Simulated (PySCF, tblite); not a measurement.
# C2H7BF4O5Si2, an adsorbate on a surface model (vicinal silanol): infrared bands, NMR shifts and interaction energy, part 3 of 3

tblite 0.8.0 and PySCF 2.14.0. Atoms count from 0, parts from 1.

### 7 NMR shieldings: LDA/6-31G* in methanol

The job: settings as JSON, then the geometry in Å.

```
{"job": {"kind": "nmr", "xc": "LDA", "basis": "6-31G*", "pop": false, "solvent": "methanol"}, "charge": 0, "multiplicity": 1, "parts": [{"atoms": "0-14", "charge": 0, "multiplicity": 1}, {"atoms": "15-20", "charge": 0, "multiplicity": 1}]}
O     -0.863215     1.113621    -2.727392
Si    -0.166716     2.147702    -1.720969
O      0.487954     1.414658    -0.387649
Si     1.139974     0.725337     0.966632
O      0.454017    -0.689369     1.346977
B     -0.314682    -1.858638     1.444049
O     -1.351991    -2.038730     0.586835
O     -0.028886    -2.795347     2.378673
H     -1.263696     0.531416    -3.355954
H     -1.191081     3.038281    -1.234807
H      0.922282     2.777894    -2.425021
H      0.883345     1.628210     2.062530
H      2.528841     0.461886     0.679625
H     -1.456827    -1.309129    -0.028289
H      0.729446    -2.592470     2.930810
F      3.467124     1.539805     3.965430
C      2.769950     0.437586     4.138891
F      1.721650     0.600018     4.917109
C      3.105978    -0.726748     3.608822
F      2.408670    -1.833225     3.805285
F      4.164662    -0.911724     2.851201
```

With the program's defaults for keys left out, this is: GIAO LDA/6-31G* NMR shielding, non-relativistic, IEF-PCM methanol.

Standard output:

```text
coarse grid: 20624 points
cycle   1  E = -1450.9208751669  dE =  2.409e+00  |g| = 1.768e+00  |ddm| = 4.680e+00
cycle   2  E = -1449.0993253212  dE =  1.822e+00  |g| = 3.541e+00  |ddm| = 4.053e+00
cycle   3  E = -1451.4651184417  dE = -2.366e+00  |g| = 2.992e-01  |ddm| = 3.117e+00
cycle   4  E = -1451.4763532304  dE = -1.123e-02  |g| = 1.991e-01  |ddm| = 3.548e-01
cycle   5  E = -1451.4832733253  dE = -6.920e-03  |g| = 3.907e-02  |ddm| = 1.452e-01
cycle   6  E = -1451.4835000206  dE = -2.267e-04  |g| = 2.193e-02  |ddm| = 4.196e-02
cycle   7  E = -1451.4835887321  dE = -8.871e-05  |g| = 3.041e-03  |ddm| = 1.642e-02
cycle   8  E = -1451.4835903222  dE = -1.590e-06  |g| = 1.429e-03  |ddm| = 3.305e-03
final grid: 197536 points
cycle   9  E = -1451.4335608194  dE = -4.470e-05  |g| = 8.961e-03  |ddm| = 2.530e-02
cycle  10  E = -1451.4335254061  dE =  3.541e-05  |g| = 1.671e-02  |ddm| = 1.727e-02
cycle  11  E = -1451.4335743689  dE = -4.896e-05  |g| = 1.487e-03  |ddm| = 1.193e-02
cycle  12  E = -1451.4335747524  dE = -3.835e-07  |g| = 6.132e-04  |ddm| = 1.492e-03
cycle  13  E = -1451.4335748250  dE = -7.260e-08  |g| = 1.171e-04  |ddm| = 5.239e-04
cycle  14  E = -1451.4335748276  dE = -2.590e-09  |g| = 5.400e-05  |ddm| = 1.343e-04
cycle  15  E = -1451.4335748282  dE = -5.780e-10  |g| = 6.690e-06  |ddm| = 4.706e-05
converged SCF energy = -1451.4335748282

GIAO shielding tensors (ppm)
atom      isotropic    diamagn.    paramagn.     s11        s22        s33       span
  0 O      289.316     393.372    -104.056    246.856    268.940    352.152    105.296
  1 Si     443.667     885.012    -441.345    428.326    448.741    453.933     25.607
  2 O      214.576     398.601    -184.025    121.715    214.761    307.251    185.537
  3 Si     434.091     891.224    -457.134    422.132    436.279    443.860     21.727
  4 O      213.755     398.436    -184.681    186.712    222.112    232.440     45.728
  5 B       94.406     210.372    -115.966     80.472     94.372    108.375     27.903
  6 O      247.772     399.085    -151.313    172.338    280.160    290.817    118.480
  7 O      250.294     391.656    -141.362    178.788    283.582    288.511    109.723
  8 H       27.333      29.697      -2.363     19.966     22.333     39.702     19.736
  9 H       26.187      31.030      -4.843     22.183     24.215     32.164      9.982
 10 H       26.199      29.904      -3.705     22.018     24.179     32.399     10.381
 11 H       26.208      36.812     -10.603     21.559     25.687     31.379      9.819
 12 H       26.213      36.915     -10.702     21.624     25.878     31.138      9.514
 13 H       27.808      36.327      -8.519     20.265     26.269     36.891     16.626
 14 H       27.752      31.575      -3.824     19.478     24.409     39.369     19.890
 15 F      309.102     468.486    -159.384    277.723    299.455    350.129     72.406
 16 C       49.022     250.747    -201.725     30.109     39.514     77.442     47.333
 17 F      305.937     472.376    -166.439    271.241    298.860    347.709     76.468
 18 C       48.349     250.606    -202.257     29.710     38.472     76.865     47.155
 19 F      319.684     472.832    -153.148    291.904    309.279    357.868     65.964
 20 F      309.314     469.713    -160.400    271.312    297.426    359.204     87.892

== part 1 alone, relaxed ==
coarse grid: 14104 points
cycle   1  E = -978.7224193298  dE =  1.329e+00  |g| = 1.593e+00  |ddm| = 3.797e+00
cycle   2  E = -977.2448094249  dE =  1.478e+00  |g| = 3.145e+00  |ddm| = 3.643e+00
cycle   3  E = -979.1726872165  dE = -1.928e+00  |g| = 2.832e-01  |ddm| = 2.820e+00
cycle   4  E = -979.1835498771  dE = -1.086e-02  |g| = 1.745e-01  |ddm| = 3.239e-01
cycle   5  E = -979.1888537445  dE = -5.304e-03  |g| = 3.407e-02  |ddm| = 1.242e-01
cycle   6  E = -979.1890327218  dE = -1.790e-04  |g| = 1.806e-02  |ddm| = 3.601e-02
cycle   7  E = -979.1890929419  dE = -6.022e-05  |g| = 2.647e-03  |ddm| = 1.350e-02
cycle   8  E = -979.1890942932  dE = -1.351e-06  |g| = 1.163e-03  |ddm| = 2.830e-03
final grid: 128704 points
cycle   9  E = -979.1196906376  dE = -2.548e-05  |g| = 8.039e-03  |ddm| = 1.710e-02
cycle  10  E = -979.1196634933  dE =  2.714e-05  |g| = 1.468e-02  |ddm| = 1.443e-02
cycle  11  E = -979.1197020925  dE = -3.860e-05  |g| = 1.047e-03  |ddm| = 9.750e-03
cycle  12  E = -979.1197022547  dE = -1.622e-07  |g| = 4.931e-04  |ddm| = 9.671e-04
cycle  13  E = -979.1197022986  dE = -4.389e-08  |g| = 8.451e-05  |ddm| = 3.604e-04
cycle  14  E = -979.1197023001  dE = -1.443e-09  |g| = 2.876e-05  |ddm| = 8.148e-05
cycle  15  E = -979.1197023002  dE = -1.514e-10  |g| = 6.169e-06  |ddm| = 2.538e-05
converged SCF energy = -979.1197023002

GIAO shielding tensors (ppm)
atom      isotropic    diamagn.    paramagn.     s11        s22        s33       span
  0 O      289.054     391.163    -102.109    247.112    268.152    351.898    104.786
  1 Si     443.877     883.048    -439.170    428.422    448.465    454.745     26.323
  2 O      215.573     395.111    -179.538    127.311    215.091    304.317    177.006
  3 Si     434.951     884.838    -449.886    423.045    437.364    444.446     21.401
  4 O      212.976     391.919    -178.943    181.483    225.050    232.395     50.912
  5 B       94.325     206.052    -111.727     80.963     94.975    107.036     26.073
  6 O      249.377     396.073    -146.697    173.416    283.902    290.813    117.398
  7 O      251.127     388.645    -137.518    175.654    284.962    292.765    117.111
  8 H       27.340      28.269      -0.929     20.162     22.246     39.614     19.453
  9 H       26.189      29.733      -3.544     22.333     24.066     32.166      9.833
 10 H       26.215      28.450      -2.235     22.140     24.038     32.467     10.327
 11 H       26.225      30.297      -4.072     22.133     24.462     32.079      9.945
 12 H       26.171      30.716      -4.544     22.049     24.513     31.952      9.903
 13 H       27.798      33.342      -5.544     20.946     25.932     36.515     15.569
 14 H       27.840      27.909      -0.070     21.591     25.271     36.657     15.067

== part 2 alone, relaxed ==
coarse grid: 6520 points
cycle   1  E = -472.1910114909  dE =  1.042e+00  |g| = 7.755e-01  |ddm| = 2.735e+00
cycle   2  E = -471.9037764663  dE =  2.872e-01  |g| = 1.553e+00  |ddm| = 1.585e+00
cycle   3  E = -472.2857559599  dE = -3.820e-01  |g| = 7.473e-02  |ddm| = 1.108e+00
cycle   4  E = -472.2869884257  dE = -1.232e-03  |g| = 1.595e-02  |ddm| = 7.679e-02
cycle   5  E = -472.2870456668  dE = -5.724e-05  |g| = 2.965e-03  |ddm| = 1.429e-02
cycle   6  E = -472.2870471604  dE = -1.494e-06  |g| = 2.833e-04  |ddm| = 1.885e-03
final grid: 68832 points
cycle   7  E = -472.3037896687  dE = -1.340e-05  |g| = 3.798e-03  |ddm| = 1.238e-02
cycle   8  E = -472.3037847886  dE =  4.880e-06  |g| = 6.736e-03  |ddm| = 6.743e-03
cycle   9  E = -472.3037916732  dE = -6.885e-06  |g| = 5.248e-04  |ddm| = 4.571e-03
cycle  10  E = -472.3037917360  dE = -6.279e-08  |g| = 2.308e-05  |ddm| = 4.206e-04
cycle  11  E = -472.3037917361  dE = -8.401e-11  |g| = 8.294e-06  |ddm| = 2.085e-05
converged SCF energy = -472.3037917361

GIAO shielding tensors (ppm)
atom      isotropic    diamagn.    paramagn.     s11        s22        s33       span
  0 F      312.217     470.630    -158.413    278.106    299.037    359.507     81.401
  1 C       49.360     251.410    -202.050     31.837     40.254     75.989     44.152
  2 F      312.207     470.631    -158.424    278.140    298.980    359.501     81.361
  3 C       49.361     251.409    -202.048     31.837     40.257     75.990     44.153
  4 F      312.216     470.630    -158.415    278.126    299.006    359.515     81.389
  5 F      312.210     470.630    -158.420    278.115    299.022    359.493     81.378
```

Wall time 35 s (1 thread of Arm Neoverse V2, shared host); peak memory 1.1 GiB.

In short: σ C18 48.3, C16 49.0, O4 213.8, O2 214.6, H9 26.19, H10 26.20 ppm.

### 8 Shielding tensors: SCAN/pcSseg-0

The job, as its differences from that of step 7:

```diff
@@ -1,2 +1,2 @@
-{"job": {"kind": "nmr", "xc": "LDA", "basis": "6-31G*", "pop": false, "solvent": "methanol"}, "charge": 0, "multiplicity": 1, "parts": [{"atoms": "0-14", "charge": 0, "multiplicity": 1}, {"atoms": "15-20", "charge": 0, "multiplicity": 1}]}
+{"job": {"kind": "nmr", "xc": "SCAN", "basis": "pcSseg-0", "pop": false, "grid": 0, "scf": {"max_cycle": 69}}, "charge": 0, "multiplicity": 1, "parts": [{"atoms": "0-14", "charge": 0, "multiplicity": 1}, {"atoms": "15-20", "charge": 0, "multiplicity": 1}]}
 O     -0.863215     1.113621    -2.727392
```

Method: SCAN/pcSseg-0.

Standard output:

```text
NotImplementedError: meta-GGA GIAO
```

It took 16 s on 1 thread of Arm Neoverse V2, shared host; peak memory 0.75 GiB.

**What went wrong.** This response code has no terms for the kinetic-energy density, so it refuses meta-GGA functionals here. Cure: take a GGA or a hybrid, or another code.

### 9 Comparing the runs: NMR shifts

Isotropic shieldings (ppm) of some atoms, chosen among heavy atoms and hydrogens apart, with basis size and wall time:

| run | C18 | C16 | H12 | H11 | O2 | Si3 | Si1 | functions | time |
| --- | --- | --- | --- | --- | --- | --- | --- | --- | --- |
| PBE0/pcSseg-1 | 31.4 | 31.9 | 26.86 | 26.90 | 233.7 | 409.2 | 415.0 | 287 | 2.1 min |
| LDA/6-31G* in methanol | 48.3 | 49.0 | 26.21 | 26.21 | 214.6 | 434.1 | 443.7 | 218 | 35 s |

### 10 Results

This closing draws on all 3 parts.

| quantity | value |
| --- | --- |
| binding energy (GFN1-xTB) | -3.18 kcal/mol |
| strongest single infrared mode (GFN1-xTB) | 1242 cm⁻¹ |
| shieldings of C, H (PBE0/pcSseg-1) | C18 31.4, C16 31.9, H9 26.8, H10 26.8, H12 26.9, H11 26.9, H14 27.5, H8 27.6 ppm and more |
| largest proton shift on binding | H14, +0.88 ppm |
| interaction energy, counterpoise (PBE0-D3(BJ)/def2-SVP) | -2.91 kcal/mol |
| superposition error | 2.66 kcal/mol |
| binding energy (with deformation) | -3.27 kcal/mol |
| ΔG of binding, 298 K, 1 atm (xTB thermal terms) | +9.3 kcal/mol |
| range of the shielding of Si1 | 415.0 to 443.7 ppm |
| runs | 7, of which 2 failed and 0 ended on unsound input |

What this shows: At its xTB geometry the search ends with the contact H14···F19 (hydrogen bond, 2.04 Å); 4 starts can't prove it the lowest minimum. At GFN1-xTB the lowest mode is imaginary (21i cm⁻¹), so the geometry is not a minimum there. At PBE0/pcSseg-1: The widest tensor belongs to O2: span 171 ppm, with a paramagnetic part of -170 ppm. On binding (GIAO PBE0/pcSseg-1 NMR shielding, non-relativistic, gas phase), H14 moves most among the protons, 0.88 ppm downfield. The attractive terms split as orbital 50 %, dispersion 26 %, electrostatic 24 %, against 3.44 kcal/mol of Pauli repulsion. The terms sum to the uncorrected energy, so the orbital term holds the superposition error. With harmonic xTB thermal terms the free energy of binding in the gas phase is about +9.3 kcal/mol; soft modes make that rough, and the xTB geometry has an imaginary mode. The geometry is that of tight binding, not a minimum at this level, so the binding values are rough. A part with a negative deformation was relaxed at another level. A capped cluster stands for the solid here, so long-range fields and strain are missing, and bands or shifts of the capping hydrogens have no counterpart in it.
